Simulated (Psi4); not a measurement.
# TPSS/def2-SVP (core potential) run of WCl4O (SMILES O=[W](Cl)(Cl)(Cl)Cl), part 2 of 2

Psi4 1.11.

## (3) The doublet cation at the same level

input.json reads:

```json
{
 "schema_name": "qcschema_input",
 "schema_version": 1,
 "molecule": {
  "schema_name": "qcschema_molecule",
  "schema_version": 2,
  "symbols": ["O", "W", "Cl", "Cl", "Cl", "Cl"],
  "geometry": [-0.01899175, -3.301635, 0.35245282, -0.00096376, -0.16831791, 0.0179713, 3.61935465, 1.07321326, 2.02633443, -3.6093958, 0.66234901, -2.21160318, 2.13384095, 0.47139218, -3.68543837, -2.12386319, 1.26301735, 3.50028301],
  "molecular_charge": 1,
  "molecular_multiplicity": 2,
  "fix_symmetry": "c1",
  "fix_com": true,
  "fix_orientation": true
 },
 "driver": "gradient",
 "model": {
  "method": "tpss",
  "basis": "def2-SVP"
 },
 "keywords": {
  "reference": "uks",
  "puream": true,
  "e_convergence": 1e-09,
  "d_convergence": 1e-08,
  "scf_type": "pk",
  "dft_radial_points": 99,
  "dft_spherical_points": 590,
  "maxiter": 100,
  "scf_properties": ["MULLIKEN_CHARGES", "QUADRUPOLE", "LOWDIN_CHARGES"]
 }
}
```

Launch:

```sh
$ psi4 --qcschema input.json -n 1 --memory 2200MB
```

stdout:

```text
Psi4 1.11 release

gradient() will perform analytic gradient computation.

   => Loading Basis Set <=

    Name: DEF2-SVP
    Role: ORBITAL
    Keyword: BASIS

    !!!  WARNING: ECP capability is in beta. Please check occupations closely.  !!!

         ---------------------------------------------------------
                                   SCF
                              UKS Reference
                        1 Threads,   2098 MiB Core
         ---------------------------------------------------------

  ==> Geometry <==

    Molecular point group: c1
    Full point group: C1

    Geometry (in Bohr), charge = 1, multiplicity = 2:

       Center              X                  Y                   Z               Mass
    ------------   -----------------  -----------------  -----------------  -----------------
         O           -0.018991750000    -3.301635000000     0.352452820000    15.994914619570
         W           -0.000963760000    -0.168317910000     0.017971300000   183.950930920000
         CL           3.619354650000     1.073213260000     2.026334430000    34.968852682000
         CL          -3.609395800000     0.662349010000    -2.211603180000    34.968852682000
         CL           2.133840950000     0.471392180000    -3.685438370000    34.968852682000
         CL          -2.123863190000     1.263017350000     3.500283010000    34.968852682000

  Running in c1 symmetry.

  Rotational constants: A =      0.03964  B =      0.03964  C =      0.02446 [cm^-1]
  Rotational constants: A =   1188.34130  B =   1188.26539  C =    733.23634 [MHz]
  Nuclear repulsion =  611.276188651592065

  Charge       = 1
  Multiplicity = 2
  Electrons    = 89
  Nalpha       = 45
  Nbeta        = 44

  ==> Algorithm <==

  SCF Algorithm Type is PK.
  DIIS enabled.
  MOM disabled.
  Fractional occupation disabled.
  Guess Type is SAD.
  Energy threshold   = 1.00e-09
  Density threshold  = 1.00e-08
  Integral threshold = 1.00e-12

  ==> Primary Basis <==

  Basis Set: DEF2-SVP
    Blend: DEF2-SVP
    Number of shells: 50
    Number of basis functions: 118
    Number of Cartesian functions: 128
    Spherical Harmonics?: true
    Max angular momentum: 3

  Core potential: DEF2-SVP
    Number of shells: 4
    Number of ECP primitives: 10
    Number of ECP core electrons: 60
    Max angular momentum: 3

  ==> DFT Potential <==

   => LibXC <=

    Version 7.1.2

   => Composite Functional: TPSS <=

    TPSS Meta-GGA XC Functional

    Deriv               =              1
    GGA                 =           TRUE
    Meta                =           TRUE

    Exchange Hybrid     =          FALSE
    MP2 Hybrid          =          FALSE

   => Exchange Functionals <=

    1.0000   XC_MGGA_X_TPSS

   => Correlation Functionals <=

    1.0000   XC_MGGA_C_TPSS

   => LibXC Density Thresholds  <==

    XC_MGGA_C_TPSS:  1.00E-15
    XC_MGGA_X_TPSS:  1.00E-15

   => Molecular Quadrature <=

    Radial Scheme          =       TREUTLER
    Pruning Scheme         =           NONE
    Nuclear Scheme         =       TREUTLER

    Blocking Scheme        =         OCTREE
    BS radius alpha        =              1
    Pruning alpha          =              1
    Radial Points          =             99
    Spherical Points       =            590
    Total Points           =         332838
    Total Blocks           =           2567
    Max Points             =            256
    Max Functions          =            106
    Weights Tolerance      =       1.00E-15

  ==> Integral Setup <==

  Using in-core PK algorithm.
   Calculation information:
      Number of atoms:                   6
      Number of AO shells:              50
      Number of primitives:            103
      Number of atomic orbitals:       128
      Number of basis functions:       118

      Integral cutoff                 1.00e-12
      Number of threads:                 1

  Performing in-core PK
  Using 49301462 doubles for integral storage.
  We computed 594196 shell quartets total.
  Whereas there are 813450 unique shell quartets.

  ==> DiskJK: Disk-Based J/K Matrices <==

    J tasked:                  Yes
    K tasked:                   No
    wK tasked:                  No
    Memory [MiB]:             1479
    Schwarz Cutoff:          1E-12

  Cached 4.8% of DFT collocation blocks in 0.077 [GiB].

  Minimum eigenvalue in the overlap matrix is 6.9345983072E-03.
  Reciprocal condition number of the overlap matrix is 1.6674385502E-03.
    Using symmetric orthogonalization.

  ==> Pre-Iterations <==

  SCF Guess: Superposition of Atomic Densities via on-the-fly atomic UHF (no occupation information).

   -------------------------
    Irrep   Nso     Nmo
   -------------------------
     A        118     118
   -------------------------
    Total     118     118
   -------------------------

  ==> Iterations <==

                        Total Energy        Delta E     RMS |[F,P]|

   @UKS iter SAD: -1982.25913900523119   -1.98226e+03   0.00000e+00
   @UKS iter   1: -1981.69352400427624    5.65615e-01   1.07033e-02 DIIS/ADIIS
   @UKS iter   2: -1970.73017400039771    1.09634e+01   3.37244e-02 DIIS/ADIIS
   @UKS iter   3: -1982.16232515295383   -1.14322e+01   6.20010e-03 DIIS/ADIIS
   @UKS iter   4: -1981.72850598932973    4.33819e-01   8.68536e-03 DIIS/ADIIS
   @UKS iter   5: -1982.38352485380619   -6.55019e-01   2.62211e-03 DIIS/ADIIS
   @UKS iter   6: -1982.38270626806525    8.18586e-04   2.55362e-03 DIIS/ADIIS
   @UKS iter   7: -1982.43836614999327   -5.56599e-02   1.26559e-03 DIIS/ADIIS
   @UKS iter   8: -1982.45360493504722   -1.52388e-02   4.44555e-04 DIIS/ADIIS
   @UKS iter   9: -1982.45505745257037   -1.45252e-03   1.57854e-04 DIIS/ADIIS
   @UKS iter  10: -1982.45513485427591   -7.74017e-05   1.18822e-04 DIIS/ADIIS
   @UKS iter  11: -1982.45521555448977   -8.07002e-05   2.71662e-05 DIIS
   @UKS iter  12: -1982.45520727877602    8.27571e-06   3.64672e-05 DIIS
   @UKS iter  13: -1982.45522013299660   -1.28542e-05   7.54193e-06 DIIS
   @UKS iter  14: -1982.45522067292040   -5.39924e-07   1.84718e-06 DIIS
   @UKS iter  15: -1982.45522068373111   -1.08107e-08   1.39163e-06 DIIS
   @UKS iter  16: -1982.45522070387847   -2.01474e-08   2.18277e-07 DIIS
   @UKS iter  17: -1982.45522070432753   -4.49063e-10   8.61089e-08 DIIS
   @UKS iter  18: -1982.45522070434163   -1.40972e-11   7.06646e-08 DIIS
   @UKS iter  19: -1982.45522070439370   -5.20686e-11   2.45579e-08 DIIS
   @UKS iter  20: -1982.45522070439984   -6.13909e-12   4.08696e-09 DIIS
  Energy and wave function converged.

  ==> Post-Iterations <==

   Electrons on quadrature grid:
      Nalpha   =   45.0000006382 ; deviation = 6.382e-07
      Nbeta    =   44.0000006978 ; deviation = 6.978e-07
      Ntotal   =   89.0000013360 ; deviation = 1.336e-06

   @Spin Contamination Metric:   4.785026109E-03
   @S^2 Expected:                7.500000000E-01
   @S^2 Observed:                7.547850261E-01
   @S   Expected:                5.000000000E-01
   @S   Observed:                5.000000000E-01

    Orbital Energies [Eh]
    ---------------------

    Alpha Occupied:

       1A   -101.225827     2A   -101.225812     3A   -101.225799
       4A   -101.225793     5A    -19.180113     6A     -9.498981
       7A     -9.498971     8A     -9.498969     9A     -9.498965
      10A     -7.282388    11A     -7.282376    12A     -7.282370
      13A     -7.282365    14A     -7.280257    15A     -7.280233
      16A     -7.280227    17A     -7.280221    18A     -7.275101
      19A     -7.275098    20A     -7.275095    21A     -7.275091
      22A     -3.217884    23A     -1.905032    24A     -1.893269
      25A     -1.893269    26A     -1.105078    27A     -1.021039
      28A     -0.998757    29A     -0.995227    30A     -0.995220
      31A     -0.635808    32A     -0.627184    33A     -0.627182
      34A     -0.627047    35A     -0.621485    36A     -0.608704
      37A     -0.572255    38A     -0.572253    39A     -0.543756
      40A     -0.534006    41A     -0.534005    42A     -0.521473
      43A     -0.521463    44A     -0.517870    45A     -0.510195

    Alpha Virtual:

      46A     -0.411989    47A     -0.335082    48A     -0.335069
      49A     -0.281279    50A     -0.267723    51A     -0.175727
      52A     -0.102670    53A     -0.102669    54A     -0.102668
      55A     -0.079710    56A      0.048519    57A      0.048527
      58A      0.067721    59A      0.075331    60A      0.081369
      61A      0.227718    62A      0.227719    63A      0.289446
      64A      0.308526    65A      0.308538    66A      0.356765
      67A      0.409274    68A      0.424362    69A      0.426548
      70A      0.441885    71A      0.441918    72A      0.442577
      73A      0.446533    74A      0.446540    75A      0.475333
[... 10 lines of this table left out ...]
     106A      1.089393   107A      1.192978   108A      1.272964
     109A      1.401609   110A      1.439902   111A      1.439971
     112A      2.337942   113A      2.383047   114A      2.582386
     115A      2.582388   116A      2.959180   117A     67.841607
     118A    575.747657

    Beta Occupied:

       1A   -101.224011     2A   -101.223996     3A   -101.223983
       4A   -101.223977     5A    -19.180170     6A     -9.497466
       7A     -9.497457     8A     -9.497454     9A     -9.497451
      10A     -7.279264    11A     -7.279240    12A     -7.279234
      13A     -7.279229    14A     -7.277516    15A     -7.277503
      16A     -7.277498    17A     -7.277493    18A     -7.274111
      19A     -7.274108    20A     -7.274105    21A     -7.274102
      22A     -3.219123    23A     -1.905844    24A     -1.895426
      25A     -1.895426    26A     -1.105222    27A     -1.010965
      28A     -0.988236    29A     -0.984130    30A     -0.984123
      31A     -0.633175    32A     -0.626529    33A     -0.626527
      34A     -0.624058    35A     -0.608499    36A     -0.607965
      37A     -0.564829    38A     -0.564829    39A     -0.540361
      40A     -0.522721    41A     -0.522716    42A     -0.513567
      43A     -0.511572    44A     -0.511567

    Beta Virtual:

      45A     -0.485807    46A     -0.407208    47A     -0.335366
      48A     -0.335352    49A     -0.278954    50A     -0.267932
      51A     -0.173945    52A     -0.101599    53A     -0.100088
      54A     -0.100086    55A     -0.077909    56A      0.049950
      57A      0.049958    58A      0.071921    59A      0.076639
      60A      0.081895    61A      0.232734    62A      0.232735
      63A      0.291133    64A      0.315558    65A      0.315571
      66A      0.362201    67A      0.419329    68A      0.428925
      69A      0.437303    70A      0.448456    71A      0.448494
      72A      0.454499    73A      0.454505    74A      0.458467
[... 11 lines of this table left out ...]
     108A      1.272596   109A      1.402453   110A      1.442586
     111A      1.442655   112A      2.337684   113A      2.382907
     114A      2.582122   115A      2.582124   116A      2.958934
     117A     67.840821   118A    575.747357

    Final Occupation by Irrep:
              A
    DOCC [    44 ]
    SOCC [     1 ]
    NA   [    45 ]
    NB   [    44 ]

  @UKS Final Energy: -1982.45522070439984

   => Energetics <=

    Nuclear Repulsion Energy =            611.2761886515920651
    One-Electron Energy =               -3956.3641477853834658
    Two-Electron Energy =                1491.5093101691766151
    DFT Exchange-Correlation Energy =    -128.8765717397847652
    Empirical Dispersion Energy =           0.0000000000000000
    VV10 Nonlocal Energy =                  0.0000000000000000
    Total Energy =                      -1982.4552207043998351

  UHF NO Occupations:
  HONO-2 :   43  A 1.9999141
  HONO-1 :   44  A 1.9981455
  HONO-0 :   45  A 1.0000000
  LUNO+0 :   46  A 0.0018545
  LUNO+1 :   47  A 0.0000859
  LUNO+2 :   48  A 0.0000859
  LUNO+3 :   49  A 0.0000613

Computation Completed

Properties will be evaluated at   0.000000,   0.000000,   0.000000 [a0]

Properties computed using the SCF density matrix

 Multipole Moments:

 ------------------------------------------------------------------------------------
     Multipole            Electronic (a.u.)      Nuclear  (a.u.)        Total (a.u.)
 ------------------------------------------------------------------------------------

 L = 1.  Multiply by 2.5417464519 to convert [e a0] to [Debye]
 Dipole X            :         -0.1693780            0.1734957            0.0041178
 Dipole Y            :        -29.5042276           30.2199899            0.7157622
 Dipole Z            :          3.1495870           -3.2259891           -0.0764022
 Magnitude           :                                                    0.7198401

 L = 2.  Multiply by 1.3450342976 to convert [e a0^2] to [Debye ang]
 Quadrupole XX       :       -646.5794971          598.2590474          -48.3204497
 Quadrupole XY       :          2.5643501           -2.6060860           -0.0417360
 Quadrupole XZ       :         -0.2529773            0.2575225            0.0045452
 Quadrupole YY       :       -201.1157352          145.5375598          -55.5781754
 Quadrupole YZ       :        -47.5623944           48.3372285            0.7748341
 Quadrupole ZZ       :       -641.5395005          593.1364741          -48.4030264
 Traceless XX        :       -150.1679195          152.6146870            2.4467675
 Traceless YY        :        295.2958424         -300.1068006           -4.8109582
 Traceless ZZ        :       -145.1279229          147.4921136            2.3641908

 ------------------------------------------------------------------------------------
  Mulliken Charges: (a.u.)
   Center  Symbol    Alpha    Beta     Spin     Total
       1     O     4.04889  4.05048 -0.00158 -0.09937
       2     W     6.46107  6.57003 -0.10897  0.96890
       3    CL     8.62250  8.34487  0.27763  0.03262
       4    CL     8.62251  8.34487  0.27765  0.03262
       5    CL     8.62251  8.34488  0.27763  0.03261
       6    CL     8.62252  8.34487  0.27764  0.03261

   Total alpha = 45.00000, Total beta = 44.00000, Total charge =  1.00000

  Lowdin Charges: (a.u.)
   Center  Symbol    Alpha    Beta     Spin     Total
       1     O     3.96692  3.96922 -0.00230  0.06387
       2     W     7.22337  7.31186 -0.08849 -0.53523
       3    CL     8.45242  8.17973  0.27269  0.36785
       4    CL     8.45243  8.17972  0.27271  0.36785
       5    CL     8.45243  8.17974  0.27269  0.36784
       6    CL     8.45243  8.17973  0.27270  0.36784

  Total alpha = 45.00000, Total beta = 44.00000, Total charge =  1.00000

	total time  =        145 seconds =       2.42 minutes

         ------------------------------------------------------------
                                   SCF GRAD
         ------------------------------------------------------------

  ==> Geometry <==

    Molecular point group: c1
    Full point group: C1

    Geometry (in Bohr), charge = 1, multiplicity = 2:

       Center              X                  Y                   Z               Mass
    ------------   -----------------  -----------------  -----------------  -----------------
         O           -0.018991750000    -3.301635000000     0.352452820000    15.994914619570
         W           -0.000963760000    -0.168317910000     0.017971300000   183.950930920000
         CL           3.619354650000     1.073213260000     2.026334430000    34.968852682000
         CL          -3.609395800000     0.662349010000    -2.211603180000    34.968852682000
         CL           2.133840950000     0.471392180000    -3.685438370000    34.968852682000
         CL          -2.123863190000     1.263017350000     3.500283010000    34.968852682000

  Nuclear repulsion =  611.276188651592065

  ==> Basis Set <==

  Basis Set: DEF2-SVP
    Blend: DEF2-SVP
    Number of shells: 50
    Number of basis functions: 118
    Number of Cartesian functions: 128
    Spherical Harmonics?: true
    Max angular momentum: 3

  Core potential: DEF2-SVP
    Number of shells: 4
    Number of ECP primitives: 10
    Number of ECP core electrons: 60
    Max angular momentum: 3

  ==> DirectJKGrad: Integral-Direct SCF Gradients <==

    Gradient:                    1
    J tasked:                  Yes
    K tasked:                   No
    wK tasked:                  No
    Integrals threads:           1
    Schwarz Cutoff:          1E-12

  ==> DFT Potential <==

   => LibXC <=

    Version 7.1.2

   => Composite Functional: TPSS <=

    TPSS Meta-GGA XC Functional

    Deriv               =              1
    GGA                 =           TRUE
    Meta                =           TRUE

    Exchange Hybrid     =          FALSE
    MP2 Hybrid          =          FALSE

   => Exchange Functionals <=

    1.0000   XC_MGGA_X_TPSS

   => Correlation Functionals <=

    1.0000   XC_MGGA_C_TPSS

   => LibXC Density Thresholds  <==

    XC_MGGA_C_TPSS:  1.00E-15
    XC_MGGA_X_TPSS:  1.00E-15

   => Molecular Quadrature <=

    Radial Scheme          =       TREUTLER
    Pruning Scheme         =           NONE
    Nuclear Scheme         =       TREUTLER

    Blocking Scheme        =         OCTREE
    BS radius alpha        =              1
    Pruning alpha          =              1
    Radial Points          =             99
    Spherical Points       =            590
    Total Points           =         332838
    Total Blocks           =           2567
    Max Points             =            256
    Max Functions          =            106
    Weights Tolerance      =       1.00E-15

  -Total Gradient:
     Atom            X                  Y                   Z
    ------   -----------------  -----------------  -----------------
       1        0.000111180645     0.019369375317    -0.002068536598
       2       -0.000022387292    -0.004105351362     0.000440494686
       3       -0.009094983391    -0.004322170956    -0.004911516215
       4        0.009049319232    -0.003291294670     0.005722677227
       5       -0.005363150520    -0.002816696079     0.009424542483
       6        0.005320183713    -0.004803291636    -0.008610919756

	total time  =         24 seconds =       0.40 minutes

    Psi4 run time: 0:02:49.40
```

The result, in JSON:

```text
{
 "driver": "gradient",
 "model": {
  "method": "tpss",
  "basis": "def2-SVP"
 },
 "success": true,
 "return_result": [0.00011118064499575104, 0.019369375316843518, -0.002068536597890601, -2.2387292117597053e-05, -0.004105351362092946, 0.00044049468555009547, -0.009094983390886435, -0.004322170955592716, -0.004911516215282435, 0.009049319231944242, -0.0032912946703371887, 0.005722677226906919, -0.005363150519554952, -0.0028166960788757085, 0.009424542482839943, 0.005320183712798673, -0.004803291636081258, -0.00861091975626782],
 "properties": {
  "calcinfo_nbasis": 118,
  "calcinfo_nmo": 118,
  "calcinfo_nalpha": 45,
  "calcinfo_nbeta": 44,
  "calcinfo_natom": 6,
  "nuclear_repulsion_energy": 611.2761886515921,
  "return_energy": -1982.4552207043998,
  "return_gradient": [0.00011118064499575104, 0.019369375316843518, -0.002068536597890601, -2.2387292117597053e-05, -0.004105351362092946, 0.00044049468555009547, -0.009094983390886435, -0.004322170955592716, -0.004911516215282435, 0.009049319231944242, -0.0032912946703371887, 0.005722677226906919, -0.005363150519554952, -0.0028166960788757085, 0.009424542482839943, 0.005320183712798673, -0.004803291636081258, -0.00861091975626782],
  "scf_one_electron_energy": -3956.3641477853835,
  "scf_two_electron_energy": 1491.5093101691766,
  "scf_xc_energy": -128.87657173978477,
  "scf_dipole_moment": [0.00411777040733341, 0.7157622256187643, -0.07640215158187313],
  "scf_total_energy": -1982.4552207043998,
  "scf_total_gradient": [0.00011118064499575104, 0.019369375316843518, -0.002068536597890601, -2.2387292117597053e-05, -0.004105351362092946, 0.00044049468555009547, -0.009094983390886435, -0.004322170955592716, -0.004911516215282435, 0.009049319231944242, -0.0032912946703371887, 0.005722677226906919, -0.005363150519554952, -0.0028166960788757085, 0.009424542482839943, 0.005320183712798673, -0.004803291636081258, -0.00861091975626782],
  "scf_iterations": 20
 }
}
```

It took 2.9 min on 1 thread of Intel Xeon Platinum 8259CL at 2.50GHz (Skylake/Cascade Lake), shared host; peak memory 0.68 GiB.

## (4) Summary of results

This closing draws on all 2 parts.

At TPSS/def2-SVP (core potential):

```
                                          quantity           value
                       singlet WCl4O: total energy  -1982.84110 Eh
                      singlet WCl4O: dipole moment          0.57 D
                        singlet WCl4O: HOMO energy        -7.78 eV
                        singlet WCl4O: LUMO energy        -5.58 eV
                      singlet WCl4O: HOMO–LUMO gap         2.19 eV
           singlet WCl4O: largest force on an atom      1.754 eV/Å
                      doublet cation: total energy  -1982.45522 Eh
doublet cation: HOMO energy (highest over α and β)       -13.88 eV
 doublet cation: LUMO energy (lowest over α and β)       -13.22 eV
                              doublet cation: ⟨S²⟩           0.755
          doublet cation: largest force on an atom      1.002 eV/Å
vertical ionisation energy (to the doublet cation)       10.500 eV
```

What this shows: Removing an electron at fixed nuclei costs 10.50 eV (1013 kJ/mol). The largest force (singlet WCl4O) is 1.75 eV/Å: the shape isn't a stationary point for this species at this level. −ε(HOMO) before ionisation, 7.78 eV, is 2.72 eV below this ionisation energy.
